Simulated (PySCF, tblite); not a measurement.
**C₄H₉GeNSi₂: geometry, infrared bands and NMR shifts**

Wanted: the infrared bands and NMR shifts of C₄H₉GeNSi₂ (`C=[CH][Ge@@H]1[SiH2][SiH2][C@@H]1C#N`), by calculation.

Computed with tblite 0.8.0 and PySCF 2.14.0, with density-fitted response routines of our own, on a single molecule in the gas phase. Atoms are numbered from 0 throughout.

## Step 1: Starting geometry

17 atoms, charge 0, multiplicity 1; geometry from: force field or distance geometry start.

Bonds of the start (Å): C0–C1 1.35, C1–Ge2 1.90, Ge2–Si3 2.34, Si3–Si4 2.26, Si4–C5 1.88, C5–C6 1.44, C6–N7 1.15, C5–Ge2 1.95, C0–H8 1.08, C0–H9 1.09, C1–H10 1.11, Ge2–H11 1.53, Si3–H12 1.46, Si3–H13 1.45, Si4–H14 1.45, Si4–H15 1.47, C5–H16 1.10.

## Step 2: Optimising the geometry with GFN2-xTB

Job settings and geometry (Å):

```
{"job": {"kind": "relax", "xc": "GFN2-xTB", "basis": "xTB"}, "charge": 0, "multiplicity": 1}
C      2.278100    -1.534400     1.141300
C      1.186100    -0.765400     0.968700
Ge     0.644600    -0.081700    -0.718400
Si     0.133200     2.188800    -0.468100
Si    -1.524000     0.930100     0.411700
C     -1.264700    -0.179700    -1.086200
C     -1.880900    -1.463600    -0.898600
N     -2.383300    -2.488900    -0.751400
H      2.864300    -1.773100     0.271500
H      2.575200    -1.922000     2.113000
H      0.622300    -0.559300     1.900400
H      1.566600    -0.388400    -1.900800
H      0.962000     2.879500     0.519200
H     -0.212700     2.884000    -1.689700
H     -1.230500     0.300600     1.685600
H     -2.829800     1.592400     0.488200
H     -1.513500     0.392900    -1.996200
```

Started as:

```sh
$ OMP_NUM_THREADS=1 python probes_run.py task.json out
```

One launch serves the whole session: the jobs run in the order shown.

The log of the run:

```text
step      E/eV     max force
  0    -579.56230    2.548
  1    -579.81403    1.430
  2    -579.93811    1.229
  3    -580.03565    2.437
  4    -580.12312    2.326
  5    -580.21176    0.766
  6    -580.26469    0.807
  7    -580.33824    1.071
  8    -580.39983    1.009
  9    -580.44405    0.487
 10    -580.46424    0.423
 11    -580.47859    0.331
 12    -580.49402    0.393
 13    -580.50654    0.346
 14    -580.51624    0.268
 15    -580.52379    0.219
 16    -580.53083    0.267
 17    -580.53808    0.263
 18    -580.54490    0.233
 19    -580.55160    0.213
 20    -580.55858    0.208
 21    -580.56483    0.232
 22    -580.57006    0.192
 23    -580.57509    0.206
 24    -580.58036    0.196
 25    -580.58596    0.186
 26    -580.59167    0.206
 27    -580.59711    0.180
 28    -580.60213    0.188
 29    -580.60652    0.163
 30    -580.61063    0.207
 31    -580.61511    0.177
 32    -580.62012    0.223
 33    -580.62557    0.254
 34    -580.63133    0.242
 35    -580.63727    0.235
 36    -580.64332    0.174
 37    -580.64938    0.205
 38    -580.65515    0.183
 39    -580.66083    0.214
 40    -580.66643    0.173
 41    -580.67154    0.158
 42    -580.67610    0.142
 43    -580.67955    0.185
 44    -580.68037    0.421
 45    -580.68400    0.146
 46    -580.68612    0.124
 47    -580.69018    0.109
 48    -580.69294    0.143
 49    -580.69727    0.152
 50    -580.70078    0.175
 51    -580.70394    0.137
 52    -580.70630    0.116
 53    -580.70806    0.212
 54    -580.70970    0.154
 55    -580.71172    0.114
 56    -580.71367    0.141
 57    -580.71606    0.114
 58    -580.71852    0.110
 59    -580.72064    0.115
 60    -580.72279    0.129
 61    -580.72407    0.350
 62    -580.72565    0.104
 63    -580.72663    0.080
 64    -580.72833    0.167
 65    -580.72885    0.069
 66    -580.72989    0.077
 67    -580.73080    0.097
 68    -580.73157    0.097
 69    -580.73237    0.096
 70    -580.73337    0.138
 71    -580.73426    0.084
 72    -580.73496    0.079
 73    -580.73556    0.079
 74    -580.73610    0.057
 75    -580.73657    0.050
 76    -580.73697    0.046
 77    -580.73745    0.063
 78    -580.73803    0.061
 79    -580.73852    0.058
 80    -580.73887    0.046
 81    -580.73912    0.072
 82    -580.73936    0.039
 83    -580.73959    0.034
 84    -580.73979    0.031
 85    -580.73995    0.032
 86    -580.74018    0.043
 87    -580.74053    0.053
 88    -580.74098    0.051
 89    -580.74140    0.060
 90    -580.74175    0.035
 91    -580.74200    0.071
 92    -580.74223    0.060
 93    -580.74256    0.059
 94    -580.74301    0.057
 95    -580.74335    0.043
 96    -580.74390    0.042
 97    -580.74442    0.044
 98    -580.74470    0.052
 99    -580.74437    0.200
100    -580.74516    0.042
101    -580.74533    0.038
102    -580.74577    0.037
103    -580.74590    0.034
104    -580.74626    0.031
105    -580.74641    0.048
106    -580.74658    0.029
107    -580.74671    0.031
108    -580.74684    0.031
109    -580.74696    0.023
110    -580.74709    0.023
111    -580.74722    0.026
112    -580.74733    0.035
113    -580.74742    0.055
114    -580.74751    0.051
115    -580.74760    0.049
116    -580.74768    0.044
117    -580.74774    0.029
118    -580.74778    0.019
119    -580.74783    0.017
120    -580.74788    0.014
121    -580.74794    0.017
122    -580.74800    0.017
123    -580.74806    0.022
124    -580.74815    0.024
125    -580.74825    0.030
126    -580.74836    0.018
127    -580.74844    0.041
128    -580.74849    0.035
129    -580.74855    0.017
130    -580.74864    0.017
131    -580.74875    0.025
132    -580.74892    0.024
133    -580.74914    0.056
134    -580.74933    0.032
135    -580.74946    0.026
136    -580.74955    0.037
137    -580.74965    0.042
138    -580.74979    0.066
139    -580.74995    0.080
140    -580.75016    0.075
141    -580.75043    0.048
142    -580.75070    0.037
143    -580.75091    0.025
144    -580.75108    0.028
145    -580.75124    0.032
146    -580.75139    0.033
147    -580.75110    0.190
148    -580.75156    0.019
149    -580.75161    0.016
150    -580.75172    0.023
151    -580.75177    0.016
152    -580.75187    0.031
153    -580.75196    0.050
154    -580.75208    0.034
155    -580.75216    0.026
156    -580.75222    0.031
157    -580.75227    0.039
158    -580.75232    0.034
159    -580.75238    0.023
160    -580.75243    0.022
161    -580.75247    0.016
162    -580.75250    0.019
163    -580.75252    0.019
164    -580.75254    0.013
165    -580.75256    0.010
166    -580.75258    0.009
```

Hardware: 1 thread of Arm Neoverse N1, shared host.

Relaxation path: (not every step is listed)

```csv
step,energy from step 0 (eV),largest force (eV/Å)
0,0.0000,2.5481
1,-0.2517,1.4299
2,-0.3758,1.2289
3,-0.4733,2.4369
4,-0.5608,2.3263
5,-0.6495,0.7655
6,-0.7024,0.8075
7,-0.7759,1.0707
8,-0.8375,1.0094
23,-1.0128,0.2064
38,-1.0928,0.1828
53,-1.1458,0.2124
68,-1.1693,0.0972
83,-1.1773,0.0342
98,-1.1824,0.0516
113,-1.1851,0.0545
128,-1.1862,0.0348
143,-1.1886,0.0253
158,-1.1900,0.0343
161,-1.1902,0.0163
162,-1.1902,0.0193
163,-1.1902,0.0190
164,-1.1902,0.0132
165,-1.1903,0.0103
166,-1.1903,0.0095
```

Distances of close pairs at the start and the end, largest changes first:

```csv
bond,before (Å),after (Å),change (Å)
Ge2–Si4,2.646,3.101,+0.455
Ge2–C5,1.947,2.070,+0.123
Si3–Si4,2.259,2.343,+0.084
C1–Ge2,1.899,1.963,+0.064
Si4–C5,1.882,1.940,+0.058
Ge2–Si3,2.341,2.394,+0.053
C1–H10,1.108,1.083,-0.026
C0–C1,1.347,1.323,-0.024
```

The end geometry stands in the next job.

## Step 3: Harmonic vibrations with GFN2-xTB

Job settings and geometry (Å):

```
{"job": {"kind": "ir", "xc": "GFN2-xTB", "basis": "xTB"}, "charge": 0, "multiplicity": 1}
C      2.666460    -1.887094     0.357936
C      1.610717    -1.172229     0.709288
Ge     0.709186     0.118955    -0.462265
Si    -0.039557     2.312311     0.137928
Si    -2.114637     1.400354    -0.455379
C     -1.300680    -0.354653    -0.600716
C     -1.657510    -1.155941     0.506895
N     -1.914182    -1.761377     1.448848
H      3.103210    -1.798415    -0.625789
H      3.139452    -2.590805     1.026921
H      1.194602    -1.284585     1.702413
H      1.281966    -0.142396    -1.865132
H      0.210164     2.629482     1.546665
H      0.536074     3.408471    -0.646307
H     -3.225797     1.400264     0.498500
H     -2.643594     1.775934    -1.773864
H     -1.562873    -0.886247    -1.515850
```

The log of the run:

```text
mode    cm-1     km/mol
  1      22.7      2.02
  2      43.8      0.42
  3      69.7      2.25
  4      99.0      3.14
  5     125.7      0.58
  6     162.7      7.66
  7     224.8      2.06
  8     273.9      5.95
  9     300.9     18.14
 10     317.8      6.49
 11     372.9      4.83
 12     391.7      4.54
 13     418.7     29.47
 14     440.4     13.82
 15     452.1     45.33
 16     468.6     81.82
 17     496.8    128.03
 18     517.6      6.51
 19     523.6     15.25
 20     554.0     48.70
 21     621.8    252.32
 22     647.0    207.92
 23     664.5    235.55
 24     697.0    224.25
 25     771.6    232.82
 26     789.3    159.53
 27     905.7     20.62
 28     941.9     35.87
 29     989.5     16.86
 30    1020.3     12.93
 31    1049.9     24.88
 32    1140.8     69.31
 33    1243.7      4.50
 34    1398.4      4.37
 35    1647.1     13.39
 36    1741.1    509.96
 37    2190.5    133.11
 38    2213.8    236.52
 39    2220.3    398.72
 40    2240.1    392.04
 41    2360.4    395.25
 42    2950.5     17.02
 43    3028.1     29.00
 44    3058.5     29.40
 45    3080.2     47.24
```

Hardware: 1 thread of Arm Neoverse N1, shared host.

The strongest bands and the atoms that carry them (share of the mass-weighted mode):

```csv
cm⁻¹,km/mol,atoms
622,252.3,"H11 38 %, H12 19 %, H13 13 %"
664,235.6,"H14 23 %, C5 21 %, H15 18 %, H11 16 %"
772,232.8,"H15 33 %, H14 30 %, H12 16 %, H13 14 %"
1741,510.0,H11 97 %
2214,236.5,H13 88 %
2220,398.7,H12 83 %
2240,392.0,H14 90 %
2360,395.2,"C6 60 %, N7 39 %"
```

## Step 4: Nuclear shieldings: PBE0/pcSseg-1

Settings changed since step 3:

```diff
@@ -1,2 +1,2 @@
-{"job": {"kind": "ir", "xc": "GFN2-xTB", "basis": "xTB"}, "charge": 0, "multiplicity": 1}
+{"job": {"kind": "nmr", "xc": "PBE0", "basis": "pcSseg-1"}, "charge": 0, "multiplicity": 1}
 C      2.666460    -1.887094     0.357936
```

Level: GIAO PBE0/pcSseg-1 NMR shielding, non-relativistic, gas phase.

The log of the run:

```text
coarse grid: 68328 points
cycle   1  E = -2867.3985742911  dE =  1.060e-01  |g| = 9.794e-01  |ddm| = 4.048e+00
cycle   2  E = -2867.2247588249  dE =  1.738e-01  |g| = 1.287e+00  |ddm| = 1.663e+00
cycle   3  E = -2867.4734596442  dE = -2.487e-01  |g| = 3.986e-01  |ddm| = 1.298e+00
cycle   4  E = -2867.5064662243  dE = -3.301e-02  |g| = 9.117e-02  |ddm| = 3.335e-01
cycle   5  E = -2867.5079854076  dE = -1.519e-03  |g| = 1.411e-02  |ddm| = 8.602e-02
cycle   6  E = -2867.5080404645  dE = -5.506e-05  |g| = 4.533e-03  |ddm| = 2.155e-02
cycle   7  E = -2867.5080443977  dE = -3.933e-06  |g| = 2.209e-03  |ddm| = 4.797e-03
final grid: 141064 points
cycle   8  E = -2867.5080637345  dE =  2.660e-06  |g| = 3.907e-03  |ddm| = 5.626e-03
cycle   9  E = -2867.5080546687  dE =  9.066e-06  |g| = 7.096e-03  |ddm| = 8.987e-03
cycle  10  E = -2867.5080677679  dE = -1.310e-05  |g| = 2.620e-04  |ddm| = 5.591e-03
cycle  11  E = -2867.5080677862  dE = -1.823e-08  |g| = 1.055e-04  |ddm| = 3.668e-04
cycle  12  E = -2867.5080677883  dE = -2.096e-09  |g| = 2.213e-05  |ddm| = 8.665e-05
cycle  13  E = -2867.5080677883  dE = -8.549e-11  |g| = 2.354e-06  |ddm| = 1.716e-05
converged SCF energy = -2867.5080677883

GIAO shielding tensors (ppm)
atom      isotropic    diamagn.    paramagn.     s11        s22        s33       span
  0 C       45.163     254.637    -209.473    -75.100     50.190    160.400    235.500
  1 C       43.279     260.965    -217.686    -71.302     32.652    168.486    239.788
  2 Ge    1437.495    2758.482   -1320.987   1372.647   1442.924   1496.914    124.267
  3 Si     419.357     880.421    -461.065    349.194    418.079    490.797    141.603
  4 Si     397.834     879.517    -481.683    343.171    389.198    461.132    117.961
  5 C      181.886     259.134     -77.248    164.554    187.407    193.696     29.141
  6 C       61.339     261.051    -199.713    -61.908    -46.847    292.772    354.680
  7 N      -29.372     342.109    -371.480   -197.862   -155.181    264.928    462.790
  8 H       25.560      31.686      -6.127     21.521     24.048     31.110      9.589
  9 H       25.067      28.573      -3.506     21.839     24.012     29.350      7.511
 10 H       24.662      34.009      -9.347     22.116     23.214     28.656      6.539
 11 H       26.403      31.463      -5.060     20.680     22.009     36.519     15.840
 12 H       26.951      28.857      -1.907     23.832     24.819     32.201      8.370
 13 H       27.191      28.702      -1.510     23.530     24.716     33.327      9.797
 14 H       26.872      28.121      -1.249     23.268     24.953     32.394      9.126
 15 H       26.820      28.654      -1.834     23.725     24.518     32.217      8.492
 16 H       29.640      31.456      -1.816     25.391     26.958     36.570     11.179
```

Run time: 1.8 min. Hardware: 1 thread of Arm Neoverse N1, shared host; peak memory 1.1 GiB.

Shifts follow as δ = σ(reference) − σ, with reference shieldings (ppm) from runs at the same level and on the same kind of geometry: 1H TMS 31.72, 13C TMS 186.9, 29Si TMS 349.2, 15N NH3 267.7, 73Ge GeMe4 1331. The references are single molecules in the gas phase, so shifts against H2O, NH3, PH3, H3PO4 or CFCl3 are not on the usual liquid scales and can be off by tens of ppm.

```csv
atoms,environment,σ (ppm),δ (ppm)
C1,alkene CH,43.3,143.6
C0,terminal =CH2 carbon,45.2,141.8
C6,nitrile carbon,61.3,125.6
C5,"sp3 CH bonded to Ge and Si, α to a nitrile",181.9,5.0
H10,hydrogen on an alkene CH,24.66,7.05
H9,hydrogen on a terminal =CH2 carbon,25.07,6.65
H8,hydrogen on a terminal =CH2 carbon,25.56,6.16
H11,"hydrogen on a germanium bonded to 2 C, Si, in a 4-membered ring",26.40,5.31
H15,"hydrogen on a silicon bonded to C, Si, in a 4-membered ring",26.82,4.90
H14,"hydrogen on a silicon bonded to C, Si, in a 4-membered ring",26.87,4.85
H12,"hydrogen on a silicon bonded to Ge, Si, in a 4-membered ring",26.95,4.77
H13,"hydrogen on a silicon bonded to Ge, Si, in a 4-membered ring",27.19,4.53
H16,"hydrogen on an sp3 CH bonded to Ge and Si, α to a nitrile",29.64,2.08
Ge2,"germanium bonded to 2 C, Si, H, in a 4-membered ring",1437,-107
Si4,"silicon bonded to C, Si, 2 H, in a 4-membered ring",397.8,-48.7
Si3,"silicon bonded to Ge, Si, 2 H, in a 4-membered ring",419.4,-70.2
N7,nitrile nitrogen,-29.4,297.1
```

The run also stored atomic charges by several schemes (e):

```csv
atoms,Mulliken,IAO,Hirshfeld,ESP fit
C0,-0.12,-0.27,-0.08,-0.36
C1,-0.48,-0.36,-0.13,-0.21
Ge2,0.33,0.51,0.29,0.21
Si3,0.21,0.17,0.16,0.09
Si4,0.45,0.49,0.26,0.27
C5,-0.77,-0.64,-0.18,-0.34
C6,0.13,0.13,0.05,0.40
N7,-0.27,-0.30,-0.26,-0.52
```

Mayer bond orders: C0–C1 1.95, C1–Ge2 0.91, Ge2–Si3 0.86, Si3–Si4 0.88, Si4–C5 0.79, C5–C6 1.02, C6–N7 3.01, C5–Ge2 0.79.

Ring of atoms Ge2, Si3, Si4, C5: NICS(0) 1.0, NICS(1) -0.6, NICS(1)zz 6.9 ppm (means of both faces).

Orbitals, density, ELF and potential are computed afterwards from the orbital file.

Frontier orbitals at PBE0/pcSseg-1, with the share of their density that lies nearest to each atom:

```csv
orbital,energy (eV),lies on
HOMO,-7.68,C5 18 %; N7 16 %; Ge2 13 %
LUMO,-1.21,"Ge2 16 %; C0, C1 about 12 % each; Si3, Si4 about 11 % each"
```

ELF in a plane through or near 5 of the atoms.

Ten even steps from '0' (0.00) to '9' (1.00):
```
0000000000000000000000000000
0000000000000000000000000000
0000000000000000131000000000
0000000000000003899500000000
0000000000000005999800000000
0000000000000124799600000000
0000000110002661413410000000
0000003564323791754741000000
0000234687654576279952000000
0004998682374332387542000000
0007999463552111121399500000
0002995135620023225999920000
0000010011001655402899820000
0000000000014843610188300000
0000000000025788620000000000
0000000000025776410000000000
0000000000003554200000000000
0000000000000110000000000000
0000000000000000000000000000
0000000000000000000000000000
```
The map spans 13.6 Å across and 11.3 Å up, centred on the molecule. Atoms in the plane (x, y in Å): C1 (-2.1, 0.0), Si3 (1.4, 1.7), C6 (0.5, -2.0), H9 (-4.2, -0.2), H14 (3.3, -1.0).

On the surface of density 0.002 e/bohr³ the electrostatic potential runs from -1.97 V near N7 to 1.41 V near H15.

## Step 5: Summary of results

```
                                 quantity                                                     value
strongest single infrared mode (GFN2-xTB)                                     1741 cm⁻¹, 510 km/mol
             zero-point energy (GFN2-xTB)                                             65.6 kcal/mol
   13C shifts against TMS (PBE0/pcSseg-1)                              143.6, 141.8, 125.6, 5.0 ppm
    1H shifts against TMS (PBE0/pcSseg-1)  7.05, 6.65, 6.16, 5.31, 4.90, 4.85, 4.77, 4.53, 2.08 ppm
73Ge shifts against GeMe4 (PBE0/pcSseg-1)                                                  -107 ppm
  29Si shifts against TMS (PBE0/pcSseg-1)                                          -48.7, -70.2 ppm
   15N shifts against NH3 (PBE0/pcSseg-1)                                                 297.1 ppm
    surface potential, least and greatest                                        -1.97 V and 1.41 V
```

**Reading.** The optimisation took 166 steps and gained 1.190 eV; among the close pairs (by a distance rule), Ge2–Si4 changed most, from 2.646 to 3.101 Å. All 45 modes are real, so the xTB geometry is a minimum. The strongest single mode, at 1741 cm⁻¹, moves mainly H11. Unscaled tight-binding wavenumbers are off by several per cent, some by more. Its intensities can rank the bands wrongly. The most deshielded carbon is C1 (alkene CH), at 143.6 ppm: the olefinic region. H10 (hydrogen on an alkene CH) lies farthest downfield among hydrogen, at 7.05 ppm; olefinic region. At PBE0/pcSseg-1: The widest tensor belongs to N7: span 463 ppm, with a paramagnetic part of -371 ppm. By nearest atom (PBE0/pcSseg-1), the HOMO sits on C5 18 %; N7 16 % and the LUMO on Ge2 16 %; C0, C1 about 12 % each. Spin-orbit coupling is left out, which matters for shieldings and couplings at and beside the heavy atoms.
